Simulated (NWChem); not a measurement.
Species: C4H8; SMILES C(=C)CC

```xyz
12

C      0.0473     1.8646    -0.2758
C      0.1961     0.7215     0.3957
C     -0.5746    -0.5390     0.1539
C      0.3160    -1.7233    -0.2101
H     -0.6897     1.9624    -1.0802
H      0.6519     2.7462    -0.0467
H      0.9524     0.6742     1.1915
H     -1.1448    -0.7882     1.0677
H     -1.3204    -0.3665    -0.6397
H      0.8802    -1.5260    -1.1346
H     -0.2777    -2.6372    -0.3641
H      1.0490    -1.9339     0.5852
```
Atoms are numbered in this order, from 1.

All runs: NWChem. All runs use the structure optimised with PBE0/def2-SVP. Level: PBE0/def2-SVP with SMD (1 M gas to 1 M solution), gas-phase geometry.

For solvent toluene:

- solvation free energy (kcal/mol) = -2.8
- cavity-dispersion-structure term (kcal/mol) = -1.7

Q: How do the values read with solvent water instead?

A: The solvation free energy (kcal/mol) is 1.5 and the cavity-dispersion-structure term (kcal/mol) is 3.4.
